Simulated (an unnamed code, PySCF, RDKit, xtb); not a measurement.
# C2HBGe: a search for the lowest isomer

Only the formula C2HBGe is given. Aim: find the structure of lowest free energy at 298.15 K, then its properties.

Plan: many cheap relaxations first (GFN2-xTB), then density-functional screening, relaxation at B3LYP-D3(BJ)/def2-SVP, vibrations and a final energy. The numbers are computed, not measured.

7 further runs of the same task are left out: 7 set aside as unsound or not needed.

### 1 Possible bonding patterns

A program enumerates the bonding patterns with one Lewis structure each (two rings at most, one unusual centre or charged pair), with their diastereomers. O–O, O–halogen and N–halogen bonds and N–N–N chains are not drawn. That gives 33 candidates.

c117 B#C[C]#[GeH]; c198 B1=[C]2[Ge][C@H]12 (triplet); c230 B1=[C]2[GeH]=[C]12; c234 B=[C]=[Ge-]#[C+]; c240 B#C[CH]=[Ge]; c243 B=C=[C]=[Ge] (triplet); c337 [B][C]1=[Ge]=[CH]1; c372 B#[C][Ge]#[CH]; c422 [C]=[C]1[B]=[GeH]1; c430 B=C=[C]=[Ge]; c434 [C+]#[B-][C]#[GeH]; c448 [BH]=[Ge]=[C]=[C]; c467 C#C[B]=[Ge] (triplet); c475 [B]#[Ge][CH]=[C] (triplet); c519 [B]#[Ge][C]#C; c553 C#C[B]=[Ge]; c557 [B][C]1=[Ge]=[CH]1 (triplet); c588 C1=[C]2[Ge][B]12 (triplet); c608 C1=[C]2[Ge][B]12; c629 [C]=[C]1[B]=[GeH]1 (triplet); c657 [C+]#[Ge-]1[B]=[CH]1; c666 [Ge]=[C]1B=C1 (triplet); c674 [BH]=[Ge]=[C]=[C] (triplet); c676 B#C[CH]=[Ge] (triplet); c718 [C+]#[B-][Ge]#[CH]; c755 [CH][C]1=[Ge]=[B]1 (triplet); c756 B1[C]2=[Ge]=[C]12; c763 [CH][C]1=[Ge]=[B]1; c790 B1=[C]2[Ge][C@H]12; c821 [B]#[Ge][CH]=[C]; c841 [Ge]=[C]1B=C1; c857 [B]1=[Ge]2[CH]=[C]12; c898 B#[C][GeH-]#[C+].

Candidates are built by distance geometry, with a force field where one applies, in up to four conformers (letters a to d). 9 starts with atoms placed at random are added, to find patterns that the rules miss.

### 2 First filter: tight binding

All 42 starts are relaxed the same way. One of them, c763a (enumerated, embedded by distance geometry and UFF), in full:

Input file start.xyz:

```xyz
5
c763a
C     -2.789547    -0.645311    -0.318104
C     -1.617625     0.141657    -0.545439
B     -2.595417     2.446512    -1.400395
Ge    -2.134487     1.528888    -0.992139
H     -2.879680    -0.938955     0.805101
```

Command:

```sh
$ xtb start.xyz --gfn 2 --opt
```

Output (excerpt; [...] marks lines left out):

```text
* xtb version 6.7.1
[...]
          :  # basis functions                  23          :
[...]
          :  # electrons                        16          :
[...]
          :  Hamiltonian                  GFN2-xTB          :
[...]
          :  net charge                          0          :
          :  unpaired electrons                  0          :
[...]
   *** convergence criteria satisfied after 14 iterations ***
[...]
   *** GEOMETRY OPTIMIZATION CONVERGED AFTER 63 ITERATIONS ***
[...]
   *** convergence criteria satisfied after 3 iterations ***
[...]
         ::                     SUMMARY                     ::
         :::::::::::::::::::::::::::::::::::::::::::::::::::::
         :: total energy              -7.767010941598 Eh    ::
         :: gradient norm              0.002848405673 Eh/a0 ::
         :: HOMO-LUMO gap              0.040690346908 eV    ::
         ::.................................................::
         :: SCC energy                -7.929403422745 Eh    ::
         :: -> isotropic ES            0.011929055849 Eh    ::
         :: -> anisotropic ES          0.000545235189 Eh    ::
         :: -> anisotropic XC          0.007670719346 Eh    ::
         :: -> dispersion             -0.002807117279 Eh    ::
         :: repulsion energy           0.162392481147 Eh    ::
         :: add. restraining           0.000000000000 Eh    ::
         :: total charge               0.000000000000 e     ::
         :::::::::::::::::::::::::::::::::::::::::::::::::::::
[...]
         8        1.3744           -0.2899013              -7.8886 (HOMO)
         9        0.6256           -0.2884060              -7.8479 (LUMO)
[...]
     #   Z          covCN         q      C6AA      α(0)
     1   6 C        1.909    -0.097    33.774     9.386
     2   6 C        1.888    -0.106    34.054     9.425
     3   5 B        1.877     0.114    40.513    13.403
     4  32 Ge       0.970     0.041   288.333    36.312
     5   1 H        0.928     0.047     2.352     2.398
[...]
     #   Z sym  total        # sym  WBO       # sym  WBO       # sym  WBO
 ---------------------------------------------------------------------------
     1   6 C    3.729 --     2 C    2.623     5 H    0.972
     2   6 C    3.942 --     1 C    2.623     3 B    1.272
     3   5 B    2.816 --     4 Ge   1.476     2 C    1.272
     4  32 Ge   1.594 --     3 B    1.476
     5   1 H    0.995 --     1 C    0.972
 ---------------------------------------------------------------------------
[...]
molecular dipole:
                 x           y           z       tot (Debye)
 q only:        0.173       0.451      -0.333
   full:        0.065       0.139      -0.092       0.454
molecular quadrupole (traceless):
[...]
          | TOTAL ENERGY               -7.767010941598 Eh   |
          | GRADIENT NORM               0.002848405673 Eh/α |
          | HOMO-LUMO GAP               0.040690346908 eV   |
           -------------------------------------------------
[...]
```

### 3 What the search left


```
label             start          SMILES after     spin  energy (kcal/mol)           note
c756a             drawn  [BH]1[C]2[Ge][C]12 ‡  singlet                0.0               
c430a             drawn          B=C=[C]=[Ge]  singlet                0.9               
c243a             drawn          B=C=[C]=[Ge]  triplet                2.5               
 c170            random  [BH]1[C]2[C][Ge]12 ‡  singlet                7.2               
c553a             drawn           C#C[B]=[Ge]  singlet               19.5               
c763a             drawn           C#C[B]=[Ge]  singlet               20.2  bonds changed
c475a             drawn           C#C[B]=[Ge]  triplet               21.2  bonds changed
c608a  drawn and random      C1=[C]2[Ge][B]12  singlet               22.0               
c467a             drawn           C#C[B]=[Ge]  triplet               22.4               
 c928            random  [C]1[BH]2[Ge][C]12 ‡  singlet               25.5               
c337a  drawn and random    [B]1[C][CH][Ge]1 ‡  singlet               36.9  bonds changed
c841a             drawn         [Ge]=[C]1B=C1  singlet               41.9               
 c714            random  [C]1[B]2[Ge][CH]12 ‡  singlet               42.2               
c666a             drawn         [Ge]=[C]1B=C1  triplet               44.2               
c117a             drawn      [B][C][C][GeH] ‡  singlet               49.1               
c422a             drawn      [C][C][B][GeH] ‡  singlet               49.5  bonds changed
c676a             drawn    [B][C]1[CH][Ge]1 ‡  triplet               52.1  bonds changed
c240a             drawn          B#C[CH]=[Ge]  singlet               53.4               
 c034            random    [B]1[C][C][GeH]1 ‡  singlet               54.1               
c588a             drawn    [B]1[C][CH][Ge]1 ‡  triplet               60.9  bonds changed
c230a             drawn  [B]1[C]2[GeH][C]12 ‡  singlet               64.8               
c434a             drawn    [GeH][C]1[B][C]1 ‡  singlet               69.9  bonds changed
```

‡ marks the bonded skeleton alone, with all bonds drawn single: no Lewis structure was assigned that passes a check against the bond lengths.

GFN2-xTB has no spin polarisation, so it can't rank spin states and is rough for open shells.

### 4 Single points on the low minima

A choice of the minima (the low ones first, few conformers of a pattern, up to a cap) and the lowest that fell apart get a single point at r2SCAN-D4/def2-SVP on the tight-binding geometry, and one at HF/STO-3G for comparison. The lowest singlets are also tried as triplets at the same geometry (label ending in t). The first, c756a:

Input file input.yaml:

```yaml
crystal:
  periodic: [false, false, false]
  atoms:
    - {symbol: C, position_ang: [-1.573165, 0.351667, -0.348325]}
    - {symbol: C, position_ang: [-2.696483, 1.145379, -0.932518]}
    - {symbol: B, position_ang: [-2.981375, -0.088955, -0.146771]}
    - {symbol: Ge, position_ang: [-0.961394, 1.905259, -1.322376]}
    - {symbol: H, position_ang: [-3.738212, -0.836120, 0.291751]}
basis:
  gaussian: {orbitals: def2-SVP}
hamiltonian: {xc: {name: r2SCAN}, dispersion: d4}
scf: {lower_state_search: off}
```

Command:

```sh
$ dft run input.yaml --threads 1 --pin off --max-ram 2610MiB --events-out events.jsonl --progress --plain --runs-dir runs
```

Output (excerpt; [...] marks lines left out):

```text
Warning: RAYON_NUM_THREADS=1 ignored (pool sized by the plan → 1); use --threads N
Functional definition: r2SCAN
  name "r2SCAN"
[...]
879 factors; their error is unknown
[...]
mean field -59269.82102451 eV, -2178.1257481230 hartree, gradient 3.2e-6 eV, S^2 0.000000; 0 other end points of the search recorded, 0 dependent functions left out
reference -59269.82103326 eV, -2178.1257484448 hartree; 25, 25 occupied and 54, 54 virtual orbitals, 879 factors
Total energy: -59269.84662994 eV, -2178.1266891053 hartree
Checks for a lower state left out: stability, starts, cluster_reference, orbital_swaps, neighbouring_geometries, increment
```

Run time: 4.5 s. Hardware: 1 thread of AMD EPYC (Zen 3), shared host.

Relative energies in kcal/mol, each column from its lowest structure that stays in one piece:

| label | SMILES | spin | GFN2-xTB | HF/STO-3G | r2SCAN-D4/def2-SVP |
| --- | --- | --- | --- | --- | --- |
| c756a | [BH]1[C]2[Ge][C]12 ‡ | singlet | 0.0 | 0.0 | 0.0 |
| c243a | B=C=[C]=[Ge] | triplet | 2.5 | 9.7 | 3.8 |
| c475a | C#C[B]=[Ge] | triplet | 21.2 | 6.0 | 7.3 |
| c467a | C#C[B]=[Ge] | triplet | 22.4 | 7.4 | 9.1 |
| c170 | [BH]1[C]2[C][Ge]12 ‡ | singlet | 7.2 | 7.2 | 9.2 |
| c928 | [C]1[BH]2[Ge][C]12 ‡ | singlet | 25.5 | 19.2 | 13.6 |
| c608a | C1=[C]2[Ge][B]12 | singlet | 22.0 | 37.1 | 13.7 |
| c430a | B=C=[C]=[Ge] | singlet | 0.9 | 39.1 | 21.4 |
| c666a | [Ge]=[C]1B=C1 | triplet | 44.2 | 14.6 | 25.4 |
| c553a | C#C[B]=[Ge] | singlet | 19.5 | 41.1 | 28.3 |
| c763a | C#C[B]=[Ge] | singlet | 20.2 | 42.9 | 29.4 |
| c928t | [C]1[BH]2[Ge][C]12 ‡ | triplet | – | – | 32.7 |
| c676a | [B][C]1[CH][Ge]1 ‡ | triplet | 52.1 | 34.8 | 35.9 |
| c170t | [BH]1[C]2[C][Ge]12 ‡ | triplet | – | – | 35.9 |
| c756at | [BH]1[C]2[Ge][C]12 ‡ | triplet | – | – | 55.0 |
| c198a | [B].[C]1[CH][Ge]1 ‡ | triplet | 176.4 | 138.3 | 133.3 |

‡ marks the bonded skeleton alone, with all bonds drawn single: no Lewis structure was assigned that passes a check against the bond lengths.

### 5 Refinement at B3LYP-D3(BJ)/def2-SVP

6 candidates are relaxed at B3LYP-D3(BJ)/def2-SVP (chosen among the lowest in one piece, with other spins of them). The first, c756a:

input.yaml: that of step 4 with these lines changed.

```diff
@@ -10,3 +10,4 @@
   gaussian: {orbitals: def2-SVP}
-hamiltonian: {xc: {name: r2SCAN}, dispersion: d4}
-scf: {lower_state_search: off}
+relax: {f_tol: 0.003}
+scf: {lower_state_search: "off"}
+hamiltonian: {xc: {name: B3LYP}, dispersion: d3bj}
```

Command:

```sh
$ dft run input.yaml --threads 1 --pin off --max-ram 2610MiB --events-out events.jsonl --progress --plain --runs-dir runs
```

Output (excerpt; [...] marks lines left out):

```text
Warning: RAYON_NUM_THREADS=1 ignored (pool sized by the plan → 1); use --threads N
[...]
Functional definition: B3LYP
  name "B3LYP"
[...]
885 factors; integrals over basis functions are off by at most 3.3e-4 eV
[...]
mean field -59273.03941904 eV, -2178.2440219407 hartree, gradient 6.4e-6 eV, S^2 0.000000; 0 other end points of the search recorded, 0 dependent functions left out
[...]
reference -59273.03963386 eV, -2178.2440298349 hartree; 25, 25 occupied and 54, 54 virtual orbitals, 885 factors
relax step   1: F+E_penalty+E_count = -59273.25639159 eV  Δ(F+E_penalty+E_count) = +0.000e0 eV  max|allowed force component| = 8.677e-1 eV/Å  Δτ_max = 0.0000 Å  (15 SCF iters, accepted)
[...]
relax step   4: F+E_penalty+E_count = -59273.29529124 eV  Δ(F+E_penalty+E_count) = -8.632e-5 eV  max|allowed force component| = 1.368e-2 eV/Å  Δτ_max = 0.0012 Å  (14 SCF iters, accepted)
[...]
relax step   5: F+E_penalty+E_count = -59273.29529520 eV  Δ(F+E_penalty+E_count) = -3.958e-6 eV  max|allowed force component| = 8.180e-4 eV/Å  Δτ_max = 0.0004 Å  (14 SCF iters, accepted)
Total energy: -59273.29551053 eV, -2178.2534331293 hartree
Atom 0 at    -1.582166     0.366517    -0.358883 Å, force    -0.000410     0.000566    -0.000314 eV/Å
Atom 1 at    -2.676320     1.139544    -0.927859 Å, force     0.000679    -0.000318     0.000327 eV/Å
Atom 2 at    -2.979947    -0.086964    -0.148674 Å, force     0.000309     0.000406    -0.000317 eV/Å
Atom 3 at    -0.948798     1.918660    -1.329728 Å, force    -0.000788    -0.000818     0.000412 eV/Å
Atom 4 at    -3.763398    -0.860527     0.306905 Å, force     0.000210     0.000165    -0.000109 eV/Å
Dipole moment:     0.217020     0.214295    -0.126178 e Å
Checks for a lower state left out: stability, starts, cluster_reference, orbital_swaps, neighbouring_geometries, increment
```

It took 30 s on 1 thread of AMD EPYC (Zen 3), shared host.

Energy change by step (eV): 0.0000, -0.0304, -0.0388, -0.0389, -0.0389.

After the run. Bond lengths: C1–C2 1.455 Å, C1–B3 1.484 Å, C2–B3 1.484 Å, C1–Ge4 1.937 Å, C2–Ge4 1.937 Å, B3–H5 1.192 Å. Angles: C1–C2–B3 60.6°, C1–C2–Ge4 67.9°, B3–C2–Ge4 128.6°, C2–C1–B3 60.6°, C2–C1–Ge4 67.9°, B3–C1–Ge4 128.6°, C1–B3–C2 58.7°, C1–Ge4–C2 44.1°, C1–B3–H5 150.6°, C2–B3–H5 150.6°.

### 6 After refinement

| label | spin | r2SCAN-D4/def2-SVP (kcal/mol) | B3LYP-D3(BJ)/def2-SVP, relaxed (kcal/mol) | time | note |
| --- | --- | --- | --- | --- | --- |
| c756a | singlet | 0.0 | 0.0 | 30 s |  |
| c243a | triplet | 3.8 | 2.8 | 72 s |  |
| c467a | triplet | 9.1 | 5.6 | 96 s | same minimum as c475a |
| c475a | triplet | 7.3 | 5.6 | 85 s |  |
| c170 | singlet | 9.2 | 6.9 | 42 s |  |
| c928 | singlet | 13.6 | 13.4 | 42 s |  |

c756a: Bond lengths: C1–C2 1.455 Å, C1–B3 1.484 Å, C2–B3 1.484 Å, C1–Ge4 1.937 Å, C2–Ge4 1.937 Å, B3–H5 1.192 Å. Angles: C1–C2–B3 60.6°, C1–C2–Ge4 67.9°, B3–C2–Ge4 128.6°, C2–C1–B3 60.6°, C2–C1–Ge4 67.9°, B3–C1–Ge4 128.6°, C1–B3–C2 58.7°, C1–Ge4–C2 44.1°, C1–B3–H5 150.6°, C2–B3–H5 150.6°.

c243a: Bond lengths: C1–C2 1.286 Å, C1–B3 1.386 Å, C2–Ge4 1.835 Å, B3–H5 1.180 Å. Angles: C1–C2–Ge4 180.0°, C2–C1–B3 180.0°, C1–B3–H5 180.0°.

c467a: Bond lengths: C1–C2 1.230 Å, C2–B3 1.465 Å, B3–Ge4 1.956 Å, C1–H5 1.075 Å. Angles: C1–C2–B3 180.0°, C2–B3–Ge4 180.0°, C2–C1–H5 180.0°.

c475a: Bond lengths: C1–C2 1.230 Å, C2–B3 1.465 Å, B3–Ge4 1.956 Å, C1–H5 1.075 Å. Angles: C1–C2–B3 180.0°, C2–B3–Ge4 180.0°, C2–C1–H5 180.0°.

### 7 Vibrations and thermal terms

The lowest few in one piece go on as finalists (c928 drops out). Harmonic vibrations at B3LYP-D3(BJ)/def2-SVP test each finalist and give the zero-point energy and the thermal terms. The first, c756a:

Input file input.yaml:

```yaml
crystal:
  periodic: [false, false, false]
  atoms:
    - {symbol: C, position_ang: [-1.582166, 0.366517, -0.358883]}
    - {symbol: C, position_ang: [-2.676320, 1.139544, -0.927859]}
    - {symbol: B, position_ang: [-2.979947, -0.086964, -0.148674]}
    - {symbol: Ge, position_ang: [-0.948798, 1.918660, -1.329728]}
    - {symbol: H, position_ang: [-3.763398, -0.860527, 0.306905]}
basis:
  gaussian:
    orbitals: def2-SVP
scf:
  lower_state_search: "off"
phonons: {}
hamiltonian:
  xc: {name: B3LYP}
  dispersion: d3bj
```

Command:

```sh
$ dft run input.yaml --threads 1 --pin off --max-ram 2610MiB --events-out events.jsonl --progress --plain --runs-dir runs
```

Output (excerpt; [...] marks lines left out):

```text
Warning: RAYON_NUM_THREADS=1 ignored (pool sized by the plan → 1); use --threads N
[... 2 set-up lines as earlier in the session ...]
[...]
889 factors; integrals over basis functions are off by at most 2.7e-4 eV
[...]
mean field -59273.07904067 eV, -2178.2454780088 hartree, gradient 6.9e-6 eV, S^2 0.000000; 0 other end points of the search recorded, 0 dependent functions left out
[...]
reference -59273.07925601 eV, -2178.2454859222 hartree; 25, 25 occupied and 54, 54 virtual orbitals, 889 factors
[...]
889 factors; integrals over basis functions are off by at most 2.7e-4 eV
mean field -59273.07892212 eV, -2178.2454736520 hartree, gradient 2.2e-6 eV, S^2 0.000000; 0 other end points of the search recorded, 0 dependent functions left out
[...]
reference -59273.07913747 eV, -2178.2454815659 hartree; 25, 25 occupied and 54, 54 virtual orbitals, 889 factors
[...]
reference -59273.07923101 eV, -2178.2454850034 hartree; 25, 25 occupied and 54, 54 virtual orbitals, 889 factors
Total energy: -59273.29551217 eV, -2178.2534331895 hartree
Atom 0 at    -1.582166     0.366517    -0.358883 Å, force    -0.000406     0.000558    -0.000309 eV/Å
Atom 1 at    -2.676320     1.139544    -0.927859 Å, force     0.000683    -0.000294     0.000311 eV/Å
Atom 2 at    -2.979947    -0.086964    -0.148674 Å, force     0.000313     0.000391    -0.000307 eV/Å
Atom 3 at    -0.948798     1.918660    -1.329728 Å, force    -0.000797    -0.000821     0.000414 eV/Å
Atom 4 at    -3.763398    -0.860527     0.306905 Å, force     0.000208     0.000166    -0.000109 eV/Å
Dipole moment:     0.217020     0.214295    -0.126179 e Å
Vibrations: 235.59 412.71 505.82 753.60 821.10 1020.27 1115.65 1377.40 2737.26 cm⁻¹, zero-point energy 0.556652 eV
Checks for a lower state left out: stability, starts, cluster_reference, orbital_swaps, neighbouring_geometries, increment
```

Wall time 2.7 min (1 thread of AMD EPYC (Zen 3), shared host).

### 8 Zero-point energy and free-energy terms

At 298.15 K and 1 atm, ideal gas, rigid rotor and harmonic oscillator:

```csv
label,SMILES,spin,point group,lowest mode (cm⁻¹),zero-point (kcal/mol),G − E (kcal/mol)
c756a,[BH]1[C]2[Ge][C]12 ‡,singlet,C2v,236,12.8,-3.9
c243a,B=C=[C]=[Ge],triplet,C∞v,147,12.7,-4.3
c475a,C#C[B]=[Ge],triplet,C∞v,133,13.7,-3.5
c170,[BH]1[C]2[C][Ge]12 ‡,singlet,Cs,275,12.4,-5.0
```

‡ marks the bonded skeleton alone, with all bonds drawn single: no Lewis structure was assigned that passes a check against the bond lengths.

### 9 Energies at the top level

Each finalist gets a single point at CCSD(T)/def2-TZVPP.

c756a, CCSD(T)/def2-TZVPP:

Input file input.yaml:

```yaml
crystal:
  periodic: [false, false, false]
  atoms:
    - symbol: C
      position_ang: [-1.582166, 0.366517, -0.358883]
    - symbol: C
      position_ang: [-2.676320, 1.139544, -0.927859]
    - symbol: B
      position_ang: [-2.979947, -0.086964, -0.148674]
    - symbol: Ge
      position_ang: [-0.948798, 1.918660, -1.329728]
    - symbol: H
      position_ang: [-3.763398, -0.860527, 0.306905]
basis:
  gaussian:
    orbitals: def2-TZVPP
correlation:
  method: ccsd_t
  frozen_orbitals: {Ge: 9, C: 1, B: 1, H: 0}
```

Command:

```sh
$ dft run input.yaml --threads 1 --pin off --max-ram 2610MiB --events-out events.jsonl --progress --plain --runs-dir runs
```

Output (excerpt; [...] marks lines left out):

```text
Warning: RAYON_NUM_THREADS=1 ignored (pool sized by the plan → 1); use --threads N
Functional definition: HF
  name "HF"
[...]
981 factors; integrals over basis functions are off by at most 1.1e-3 eV
[...]
mean field -59219.54522918 eV, -2176.2781467229 hartree, gradient 4.1e-6 eV, S^2 0.000000; 0 other end points of the search recorded, 0 dependent functions left out
12 core orbitals not correlated: weight in the atoms' cores, before any rotation towards them, 1.000 or more for the frozen orbitals, at most 0.000 for the correlated occupied ones
reference -59219.54522918 eV, -2176.2781467229 hartree; 13, 13 occupied and 130, 130 virtual orbitals, 981 factors
second order -16.59786578 eV of doubles, -0.00000000 eV of singles
cycle   1  -16.09853410 eV  change    5.0e-1 eV  update   1.1e-1
[...]
cycle   9  -16.75984827 eV  change   -2.1e-5 eV  update   3.0e-5
perturbative correction -0.96796712 eV, -0.0355721355 hartree
Total energy: -59237.27304456 eV, -2176.9296319220 hartree
```

Run time: 2.1 min. Hardware: 1 thread of AMD EPYC (Zen 3), shared host; peak memory 1.1 GiB.

### 10 c243a at CCSD(T)/def2-TZVPP

Input file input.yaml:

```yaml
crystal:
  periodic: [false, false, false]
  atoms:
    - {symbol: C, position_ang: [0.000000, 0.000000, -0.091123]}
    - {symbol: C, position_ang: [0.000000, 0.000000, 1.194790]}
    - {symbol: B, position_ang: [0.000000, 0.000000, -1.476724]}
    - {symbol: Ge, position_ang: [0.000000, 0.000000, 3.030230]}
    - {symbol: H, position_ang: [0.000000, 0.000000, -2.657173]}
basis:
  gaussian:
    orbitals: def2-TZVPP
magnetization:
  spin_polarized: true
  initial_magnetization: 2
correlation:
  method: ccsd_t
  frozen_orbitals: {Ge: 9, C: 1, B: 1, H: 0}
scf:
  omitted_lower_state_checks: [cluster_reference]
```

Command:

```sh
$ dft run input.yaml --threads 1 --pin off --max-ram 2610MiB --events-out events.jsonl --progress --plain --runs-dir runs
```

Output (excerpt; [...] marks lines left out):

```text
Warning: RAYON_NUM_THREADS=1 ignored (pool sized by the plan → 1); use --threads N
[... 2 set-up lines as earlier in the session ...]
[...]
988 factors; integrals over basis functions are off by at most 1.2e-3 eV
[...]
mean field -59219.34642552 eV, -2176.2708408232 hartree, gradient 1.7e-6 eV, S^2 2.173333; 12 other end points of the search recorded, 0 dependent functions left out
12 core orbitals not correlated: weight in the atoms' cores, before any rotation towards them, 1.000 or more for the frozen orbitals, at most 0.000 for the correlated occupied ones
reference -59219.34642552 eV, -2176.2708408232 hartree; 14, 12 occupied and 129, 131 virtual orbitals, 988 factors
second order -15.69390362 eV of doubles, -0.00000000 eV of singles
cycle   1  -15.44070603 eV  change    2.5e-1 eV  update   1.4e-1
[...]
cycle  15  -16.23455983 eV  change    2.2e-5 eV  update   8.2e-6
perturbative correction -0.98090104 eV, -0.0360474485 hartree
Total energy: -59236.56188640 eV, -2176.9034973414 hartree
Checks for a lower state left out: cluster_reference
```

Wall time 4.6 min (1 thread of AMD EPYC (Zen 3), shared host); peak memory 1.6 GiB.

[end of part 1 of 2]
